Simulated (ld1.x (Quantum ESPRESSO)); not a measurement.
# Pseudopotential generation for Rb: PAW, LDA (PW92)

Do these settings give a usable potential? It is generated, then checked for transferability, scattering, ghosts and hardness.

Program: ld1.x (Quantum ESPRESSO) 7.5. Reference atom: LDA (PW92), scalar-relativistic, spherical and spin-unpolarised. All values are calculated.

## 1. Settings

Typed settings, in words:

- element: rubidium (Rb, Z = 37)
- type: PAW
- frozen core: [Ar] 3d10
- valence charge: 9
- reference configuration: 4s2 4p6 5s1 5p0
- partial waves: 4s (bound): rcut 1.95, rcutus 2.10 bohr; 5s (bound): rcut 1.95, rcutus 2.10 bohr; 4p (bound): rcut 2.35, rcutus 2.80 bohr; 5p (bound, empty): rcut 2.35, rcutus 2.80 bohr; 4d channel at -0.15 Ry: rcut 2.20, rcutus 2.65 bohr
- local potential: all-electron potential smoothed inside 2.45 bohr (lloc = -1)
- core correction: a·sin(br)/r model core, default radius (core density twice the valence density)
- augmentation charge: BESSEL, radius 1.75 bohr

The nodes and maxima of the atom's own shells, from an earlier all-electron run, set the scale for the radii.

All-electron outer shells of the reference configuration (LDA (PW92), scalar-relativistic, ld1.x):

| shell | level (eV) | outermost node (bohr) | outermost maximum (bohr) |
| --- | --- | --- | --- |
| 3d | -104.21 | – | 0.39 |
| 4s | -31.97 | 0.62 | 1.25 |
| 4p | -16.03 | 0.64 | 1.42 |
| 5s | -2.36 | 1.79 | 4.22 |
| 5p | -0.79 | 2.20 | 6.14 |
| 4d | -0.03 | 0.70 | 6.45 |

## 2. Generating the potential

Input file Rb.in:

```
 &input
   title='Rb', zed=37., rel=1, dft='PW', iswitch=3,
   config='[Kr] 4d-2 5s1 5p0',
   nld=3, rlderiv=3.05, eminld=-4.0, emaxld=5.0, deld=0.02
 /
 &inputp
   pseudotype=3, lpaw=.true., tm=.true., lloc=-1, rcloc=2.45,
   nlcc=.true.,
   which_augfun='BESSEL', rmatch_augfun=1.75,
   file_pseudopw='Rb.UPF', file_wfcaegen='ae.wfc', file_wfcncgen='nc.wfc', file_beta='beta', file_chi='chi', file_wfcusgen='us.wfc'
 /
5
4S  1  0   2.00   0.00  1.95  2.10  0.0
5S  2  0   1.00   0.00  1.95  2.10  0.0
4P  2  1   6.00   0.00  2.35  2.80  0.0
5P  3  1   0.00   0.00  2.35  2.80  0.0
4D  3  2  -2.00  -0.15  2.20  2.65  0.0
 &test
   configts(1)='4s2 4p6 5s1 5p0'
 /
```

Command:

```
$ ld1.x < Rb.in > Rb.out
```

Output in Rb.out (without the banner and most projector matrices):

```text
     Program LD1 v.7.5

     !!!!!!!!!!!!!!!!!!! WARNING !!!!!!!!!!!!!!!!!!!!!!!
     Message from routine ld1_readin:
     US requires at least two energies per channel 4D
     !!!!!!!!!!!!!!!!!!!!!!!!!!!!!!!!!!!!!!!!!!!!!!!!!!!
     --------------------------- All-electron run ----------------------------

     Rb
     scalar relativistic calculation

     atomic number is 37.00
     dft =PW   lsd =0 sic =0 latt =0  beta=0.20 tr2=1.0E-14
     Exchange-correlation= PW
                           (   1   4   0   0   0   0   0)
     mesh =1219 r(mesh) = 100.89517 a.u. xmin = -7.00 dx = 0.01250
     1 Ry =  13.60569312 eV, c = 137.03599908

     n l     nl                  e(Ry)          e(Ha)          e(eV)
     1 0     1S 1( 2.00)     -1103.2207      -551.6104    -15010.0827
     2 0     2S 1( 2.00)      -147.3996       -73.6998     -2005.4732
     2 1     2P 1( 6.00)      -130.7865       -65.3933     -1779.4412
     3 0     3S 1( 2.00)       -21.8287       -10.9144      -296.9950
     3 1     3P 1( 6.00)       -16.5016        -8.2508      -224.5155
     4 0     4S 1( 2.00)        -2.3498        -1.1749       -31.9704
     4 1     4P 1( 6.00)        -1.1784        -0.5892       -16.0328
     3 2     3D 1(10.00)        -7.6593        -3.8296      -104.2099
     5 0     5S 1( 1.00)        -0.1737        -0.0868        -2.3629
     5 1     5P 1( 0.00)        -0.0577        -0.0288        -0.7849

     final scf error:  7.6E-15 reached in  29 iterations

     Etot =   -5955.291706 Ry,   -2977.645853 Ha,  -81025.871407 eV

     Ekin =    6097.194899 Ry,    3048.597450 Ha,   82956.562707 eV
     Encl =  -14359.603921 Ry,   -7179.801961 Ha, -195372.364319 eV
     Eh   =    2501.242614 Ry,    1250.621307 Ha,   34031.139432 eV
     Exc  =    -194.125298 Ry,     -97.062649 Ha,   -2641.209227 eV

     normalization and overlap integrals

     s(1S/1S) =  1.000000  <r> =   0.0403  <r2> =    0.0022  r(max) =   0.0264
     s(2S/2S) =  1.000000  <r> =   0.1781  <r2> =    0.0374  r(max) =   0.1498
     s(2P/2P) =  1.000000  <r> =   0.1552  <r2> =    0.0295  r(max) =   0.1196
     s(3S/3S) =  1.000000  <r> =   0.5116  <r2> =    0.3008  r(max) =   0.4500
     s(3P/3P) =  1.000000  <r> =   0.5195  <r2> =    0.3156  r(max) =   0.4444
     s(4S/4S) =  1.000000  <r> =   1.4529  <r2> =    2.4118  r(max) =   1.2543
     s(4P/4P) =  1.000000  <r> =   1.7281  <r2> =    3.4777  r(max) =   1.4213
     s(3D/3D) =  1.000000  <r> =   0.5257  <r2> =    0.3388  r(max) =   0.3922
     s(5S/5S) =  1.000000  <r> =   5.1182  <r2> =   30.1227  r(max) =   4.2168
     s(5P/5P) =  1.000000  <r> =   7.3710  <r2> =   62.7581  r(max) =   6.1354

     ------------------------ End of All-electron run ------------------------

     --------------------- Generating PAW atomic setup --------------------

      Generating local potential from pseudized AE potential:
      Matching radius rcloc =   2.4500

      Local pseudo, rcloc= 2.433 Estimated cut-off energy=     4.18 Ry

      Computing core charge for nlcc:

       r > 0.93 : true rho core
       r < 0.93 : rho core = a sin(br)/r    a=  13.96  b=   2.91

      Integrated core pseudo-charge :   5.75
      Wfc-us  4S rcutus= 2.094  Estimated cut-off energy=    12.00 Ry
      Wfc-us  5S rcutus= 2.094  Estimated cut-off energy=    23.12 Ry
      Wfc-us  4P rcutus= 2.827  Estimated cut-off energy=    10.57 Ry
      Wfc-us  5P rcutus= 2.827  Estimated cut-off energy=    19.69 Ry
      Wfc-us  4D rcutus= 2.622  Estimated cut-off energy=    15.59 Ry

     Required augmentation: BESSEL   radius:    1.750000
     Suggested rho cutoff for augmentation:  32.13 Ry

     Estimated PAW energy = -232.622562 Ryd

     The PAW screened D coefficients
     1.74878     0.55506     0.00000     0.00000     0.00000
     0.55506     0.15149     0.00000     0.00000     0.00000
     0.00000     0.00000    -0.53964     0.04585     0.00000
     0.00000     0.00000     0.04585    -0.02445     0.00000
     0.00000     0.00000     0.00000     0.00000    -0.03962

     The PAW descreened D coefficients (US)
    -0.16360    -0.11697     0.00000     0.00000     0.00000
    -0.11697    -0.07763     0.00000     0.00000     0.00000
     0.00000     0.00000     1.18553    -0.23279     0.00000
     0.00000     0.00000    -0.23279    -0.28911     0.00000
     0.00000     0.00000     0.00000     0.00000     0.04325

     ------------------- End of pseudopotential generation -------------------

     [... the all-electron block is printed once more ...]


     Computing logarithmic derivative in   3.06593
     Computing logarithmic derivative in   3.06593
     Computing the partial wave expansion
     R is outside the sphere for l=    0 j= 0.00
     R is outside the sphere for l=    0 j= 0.00
     R is outside the sphere for l=    1 j= 0.00
     R is outside the sphere for l=    1 j= 0.00
     R is outside the sphere for l=    2 j= 0.00

     ---------------------- Testing the pseudopotential ----------------------

     Rb
     scalar relativistic calculation

     atomic number is 37.00   valence charge is  9.00
     dft = SLA  PW   NOGX NOGC   lsd =0 sic =0 latt =0  beta=0.20 tr2=1.0E-14
     mesh =1219 r(mesh) = 100.89517 xmin = -7.00 dx = 0.01250

     n l     nl             e AE (Ry)        e PS (Ry)    De AE-PS (Ry)
     1 0     4S   1( 2.00)       -2.34978       -2.34976       -0.00002
     2 1     4P   1( 6.00)       -1.17839       -1.17837       -0.00002
     2 0     5S   1( 1.00)       -0.17367       -0.17367       -0.00000
     3 1     5P   1( 0.00)       -0.05769       -0.05769        0.00000

     eps = 4.4E-15  iter =  6

     Etot =   -5955.291706 Ry,   -2977.645853 Ha,  -81025.871407 eV
     Etotps =  -232.622557 Ry,    -116.311279 Ha,   -3164.991124 eV

     Ekin =      76.626811 Ry,      38.313405 Ha,    1042.560873 eV
     Encl =    -153.823033 Ry,     -76.911516 Ha,   -2092.868979 eV
     Ehrt =      38.699005 Ry,      19.349503 Ha,     526.526788 eV
     Ecxc =    -194.125340 Ry,     -97.062670 Ha,   -2641.209806 eV
     (Ecc =      -9.894894 Ry,      -4.947447 Ha,    -134.626891 eV)

     ---------------------- End of pseudopotential test ----------------------
```

It took 2.2 s on 1 thread, shared host. (Generation and the later configuration tests together.)

All-electron and pseudo partial waves u(r) = r·R(r), from the program's wave files:

```csv
r (bohr),5s AE,5s PS
0.140,-0.0719,-0.0885
0.280,0.0799,-0.1693
0.420,0.1161,-0.2359
0.560,0.0348,-0.2833
0.700,-0.0714,-0.3090
0.840,-0.1541,-0.3128
0.980,-0.1992,-0.2965
1.120,-0.2088,-0.2635
1.260,-0.1904,-0.2180
1.400,-0.1523,-0.1642
1.540,-0.1018,-0.1057
1.680,-0.0448,-0.0454
1.820,0.0147,0.0149
1.960,0.0737,0.0737
2.100,0.1301,0.1301
2.240,0.1828,0.1828
2.380,0.2311,0.2311
2.520,0.2746,0.2746
2.660,0.3132,0.3132
2.800,0.3470,0.3470
2.940,0.3762,0.3762
3.080,0.4012,0.4012
3.220,0.4221,0.4221
3.360,0.4395,0.4395
3.500,0.4534,0.4534
3.640,0.4643,0.4643
```

## 3. Testing the new file in other configurations

Input file Rb.test.in:

```
 &input
   title='Rb', zed=37., rel=1, dft='PW', iswitch=2,
   config='[Kr] 4d-2 5s1 5p0'
 /
 &test
   file_pseudo='Rb.UPF', nconf=8,
   configts(1)='4s2 4p6 5s1 5p0',
   configts(2)='4s2 4p6 5s0 5p0',
   configts(3)='4s2 4p6 5s0.5 5p0',
   configts(4)='4s2 4p6 5s0 5p1',
   configts(5)='4s2 4p5 5s1 5p0',
   configts(6)='4s1 4p6 5s1 5p0',
   configts(7)='4s2 4p6 5s1 5p0', lsdts(7)=1,
   configts(8)='4s2 4p6 5s0.5 5p0', lsdts(8)=1
 /
```

Command:

```
$ ld1.x < Rb.test.in > Rb.test.out
```

Rb.test.out, the pseudopotential blocks:

```text
     ---------------------- Testing the pseudopotential ----------------------

     Rb
     scalar relativistic calculation

     atomic number is 37.00   valence charge is  9.00
     dft =SLA  PW   NOGX NOGC   lsd =0 sic =0 latt =0  beta=0.20 tr2=1.0E-14
     mesh =1219 r(mesh) = 100.89517 xmin = -7.00 dx = 0.01250

     n l     nl             e AE (Ry)        e PS (Ry)    De AE-PS (Ry)
     1 0     4S   1( 2.00)       -2.34978       -2.34976       -0.00002
     2 1     4P   1( 6.00)       -1.17839       -1.17837       -0.00002
     2 0     5S   1( 1.00)       -0.17367       -0.17367       -0.00000
     3 1     5P   1( 0.00)       -0.05769       -0.05769        0.00000

     eps = 4.4E-15  iter =  6

     Etot =   -5955.291706 Ry,   -2977.645853 Ha,  -81025.871407 eV
     Etotps =  -232.622557 Ry,    -116.311278 Ha,   -3164.991124 eV

     Ekin =      76.626811 Ry,      38.313405 Ha,    1042.560873 eV
     Encl =    -153.823033 Ry,     -76.911516 Ha,   -2092.868979 eV
     Ehrt =      38.699005 Ry,      19.349503 Ha,     526.526788 eV
     Ecxc =    -194.125340 Ry,     -97.062670 Ha,   -2641.209806 eV
     (Ecc =      -9.894894 Ry,      -4.947447 Ha,    -134.626891 eV)

     ---------------------- End of pseudopotential test ----------------------

     ---------------------- Testing the pseudopotential ----------------------

     Rb
     [...]
     n l     nl             e AE (Ry)        e PS (Ry)    De AE-PS (Ry)
     1 0     4S   1( 2.00)       -2.77727       -2.77735        0.00008
     2 1     4P   1( 6.00)       -1.60170       -1.60175        0.00005
     2 0     5S   1( 0.00)       -0.44222       -0.44222       -0.00000
     3 1     5P   1( 0.00)       -0.25721       -0.25864        0.00143

     eps = 1.4E-15  iter = 10

     Etot =   -5954.977558 Ry,   -2977.488779 Ha,  -81021.597213 eV
     Etotps =  -232.308394 Ry,    -116.154197 Ha,   -3160.716720 eV
     dEtot_ae =       0.314147 Ry
     dEtot_ps =       0.314163 Ry,   Delta E=      -0.000015 Ry

     [...]
     ---------------------- End of pseudopotential test ----------------------

     ---------------------- Testing the pseudopotential ----------------------

     Rb
     [...]
     n l     nl             e AE (Ry)        e PS (Ry)    De AE-PS (Ry)
     1 0     4S   1( 2.00)       -2.54979       -2.54986        0.00007
     2 1     4P   1( 6.00)       -1.37690       -1.37695        0.00005
     2 0     5S   1( 0.50)       -0.31521       -0.31521        0.00001
     3 1     5P   1( 0.00)       -0.17059       -0.17068        0.00010

     eps = 1.7E-16  iter =  9

     Etot =   -5955.169869 Ry,   -2977.584934 Ha,  -81024.213730 eV
     Etotps =  -232.500714 Ry,    -116.250357 Ha,   -3163.333364 eV
     dEtot_ae =       0.121837 Ry
     dEtot_ps =       0.121843 Ry,   Delta E=      -0.000006 Ry

     [...]
     ---------------------- End of pseudopotential test ----------------------

     ---------------------- Testing the pseudopotential ----------------------

     Rb
     [...]
     n l     nl             e AE (Ry)        e PS (Ry)    De AE-PS (Ry)
     1 0     4S   1( 2.00)       -2.45765       -2.45555       -0.00210
     2 1     4P   1( 6.00)       -1.28384       -1.28189       -0.00195
     2 0     5S   1( 0.00)       -0.22379       -0.22339       -0.00041
     3 1     5P   1( 1.00)       -0.10070       -0.10062       -0.00007

     eps = 7.9E-15  iter = 15

     Etot =   -5955.172783 Ry,   -2977.586392 Ha,  -81024.253382 eV
     Etotps =  -232.503740 Ry,    -116.251870 Ha,   -3163.374531 eV
     dEtot_ae =       0.118923 Ry
     dEtot_ps =       0.118817 Ry,   Delta E=       0.000105 Ry

     [...]
     ---------------------- End of pseudopotential test ----------------------

     ---------------------- Testing the pseudopotential ----------------------

     Rb
     [...]
     n l     nl             e AE (Ry)        e PS (Ry)    De AE-PS (Ry)
     1 0     4S   1( 2.00)       -3.18022       -3.18723        0.00700  !
     2 1     4P   1( 5.00)       -1.96518       -1.97074        0.00555  !
     2 0     5S   1( 1.00)       -0.60940       -0.60893       -0.00048
     3 1     5P   1( 0.00)       -0.39817       -0.44356        0.04539  !

     eps = 3.7E-15  iter = 21

     Etot =   -5953.730591 Ry,   -2976.865295 Ha,  -81004.631358 eV
     Etotps =  -231.059345 Ry,    -115.529673 Ha,   -3143.722547 eV
     dEtot_ae =       1.561115 Ry
     dEtot_ps =       1.563212 Ry,   Delta E=      -0.002097 Ry

     [...]
     ---------------------- End of pseudopotential test ----------------------

     ---------------------- Testing the pseudopotential ----------------------

     Rb
     [...]
     n l     nl             e AE (Ry)        e PS (Ry)    De AE-PS (Ry)
     1 0     4S   1( 1.00)       -3.23440       -3.24272        0.00832  !
     2 1     4P   1( 6.00)       -2.00916       -2.01693        0.00777  !
     2 0     5S   1( 1.00)       -0.61485       -0.61290       -0.00195
     3 1     5P   1( 0.00)       -0.40084       -0.48656        0.08572  !

     eps = 9.5E-15  iter = 19

     Etot =   -5952.510451 Ry,   -2976.255226 Ha,  -80988.030513 eV
     Etotps =  -229.837966 Ry,    -114.918983 Ha,   -3127.104833 eV
     dEtot_ae =       2.781254 Ry
     dEtot_ps =       2.784591 Ry,   Delta E=      -0.003337 Ry

     [...]
     ---------------------- End of pseudopotential test ----------------------

     ---------------------- Testing the pseudopotential ----------------------

     Rb
     [...]
     n l     nl             e AE (Ry)        e PS (Ry)    De AE-PS (Ry)
     1 0     4S   1( 1.00)       -2.34658       -2.34650       -0.00008
     2 1     4P   1( 3.00)       -1.17652       -1.17646       -0.00006
     2 0     5S   1( 1.00)       -0.18716       -0.18716       -0.00000
     3 1     5P   1( 0.00)       -0.06603       -0.06603       -0.00000
     1 0     4S   2( 1.00)       -2.34382       -2.34382       -0.00000
     2 1     4P   2( 3.00)       -1.17116       -1.17115       -0.00001
     2 0     5S   2( 0.00)       -0.14601       -0.14600       -0.00002
     3 1     5P   2( 0.00)       -0.03748       -0.03748       -0.00000

     eps = 1.0E-14  iter = 18

     Etot =   -5955.301295 Ry,   -2977.650648 Ha,  -81026.001878 eV
     Etotps =  -232.632149 Ry,    -116.316074 Ha,   -3165.121628 eV
     dEtot_ae =      -0.009589 Ry
     dEtot_ps =      -0.009592 Ry,   Delta E=       0.000002 Ry

     [...]
     ---------------------- End of pseudopotential test ----------------------

     ---------------------- Testing the pseudopotential ----------------------

     Rb
     [...]
     n l     nl             e AE (Ry)        e PS (Ry)    De AE-PS (Ry)
     1 0     4S   1( 1.00)       -2.54948       -2.54951        0.00003
     2 1     4P   1( 3.00)       -1.37743       -1.37745        0.00003
     2 0     5S   1( 0.50)       -0.32593       -0.32594        0.00001
     3 1     5P   1( 0.00)       -0.17845       -0.17854        0.00009
     1 0     4S   2( 1.00)       -2.54774       -2.54783        0.00009
     2 1     4P   2( 3.00)       -1.37400       -1.37406        0.00006
     2 0     5S   2( 0.00)       -0.29801       -0.29801       -0.00000
     3 1     5P   2( 0.00)       -0.15619       -0.15630        0.00011

     eps = 2.7E-15  iter = 15

     Etot =   -5955.173217 Ry,   -2977.586608 Ha,  -81024.259281 eV
     Etotps =  -232.504065 Ry,    -116.252032 Ha,   -3163.378956 eV
     dEtot_ae =       0.118489 Ry
     dEtot_ps =       0.118492 Ry,   Delta E=      -0.000003 Ry

     [...]
     ---------------------- End of pseudopotential test ----------------------
```

The tests as a table, with energies relative to 4s2 4p6 5s1 5p0. Spin-polarised rows fill open shells by Hund's rule and count from the unpolarised reference.

```tsv
valence configuration	charge	ΔE all-electron (eV)	error AE − PS (meV)
4s2 4p6 5s0 5p0	+1	4.274	-0.2
4s2 4p6 5s0.5 5p0	+0.5	1.658	-0.1
4s2 4p6 5s0 5p1	0	1.618	+1.4
4s2 4p5 5s1 5p0	+1	21.240	-29
4s1 4p6 5s1 5p0	+1	37.841	-45
4s2 4p6 5s1 5p0 (spin-polarised)	0	-0.130	0.0
4s2 4p6 5s0.5 5p0 (spin-polarised)	+0.5	1.612	0.0
```

## 4. Scattering by logarithmic derivatives

Taken from the files of the generation run. The phase is arctan(r·u′/u) with u = r·R, unwrapped, with energies in Ry. A pole is an energy at which the radial function vanishes at the test radius. The pseudo phase is shifted by a multiple of π to meet the all-electron one at the reference energy. Levels narrower than the energy grid can be missing from the poles. Left out: s, p, where the overlap operator is not positive , so their phases aren't trusted. The last column is the largest difference on the grid between −1 and +1 Ry.

| channel | radius (bohr) | reference (Ry) | poles AE | poles PS | window around the reference with phases within 0.05 rad (Ry) | largest difference near zero (rad) |
| --- | --- | --- | --- | --- | --- | --- |
| d | 3.07 | -0.15 | 0.99 | 1.01 | below 2.1 | 0.007 |

Phases (rad) along the scan:

```csv
E (Ry),d AE,d PS
-4.00,1.407,1.407
-3.52,1.396,1.396
-3.04,1.383,1.383
-2.56,1.365,1.365
-2.08,1.342,1.342
-1.60,1.308,1.308
-1.12,1.253,1.253
-0.64,1.141,1.141
-0.16,0.755,0.755
0.32,-0.956,-0.950
0.80,-1.494,-1.488
1.28,-1.656,-1.645
1.76,-1.780,-1.756
2.24,-1.972,-1.903
2.72,-2.594,-2.251
3.20,-4.004,-3.454
3.68,-4.423,-4.262
4.16,-4.562,-4.484
4.64,-4.634,-4.581
```

## 5. Plane-wave convergence, by spherical Bessel functions

A separate test, outside the generator: the pseudo-atom's Hamiltonian at the reference potential is diagonalised in spherical Bessel functions j_l(qr) that vanish at 20 bohr, with q² up to the cutoff.

No cutoffs are read. The overlap operator is not positive in s, p (lowest eigenvalue -0.694), so the test is not defined there. The ghost test is not conclusive.

## 6. Summary of results

| quantity | value |
| --- | --- |
| cutoffs | not determined |
| bound ghosts | not determined |
| largest test error (AE − PS), unpolarised tests | -45 meV, for 4s1 4p6 5s1 5p0 |
| largest phase difference near zero energy, channels read | 0.007 rad |
| lowest eigenvalue of the overlap (Bessel basis) | -0.694 (s) |

In words: The overlap operator is not positive definite in s, p, so a plane-wave run would break down once the basis is large enough. The worst unpolarised test, 4s1 4p6 5s1 5p0, is off by 45 meV on 37.8 eV; by total energies transferability rates as fair. No cutoffs are read. Ghosts could not be judged. Near zero energy the phases of the channels with partial waves that could be evaluated agree within 0.007 rad.
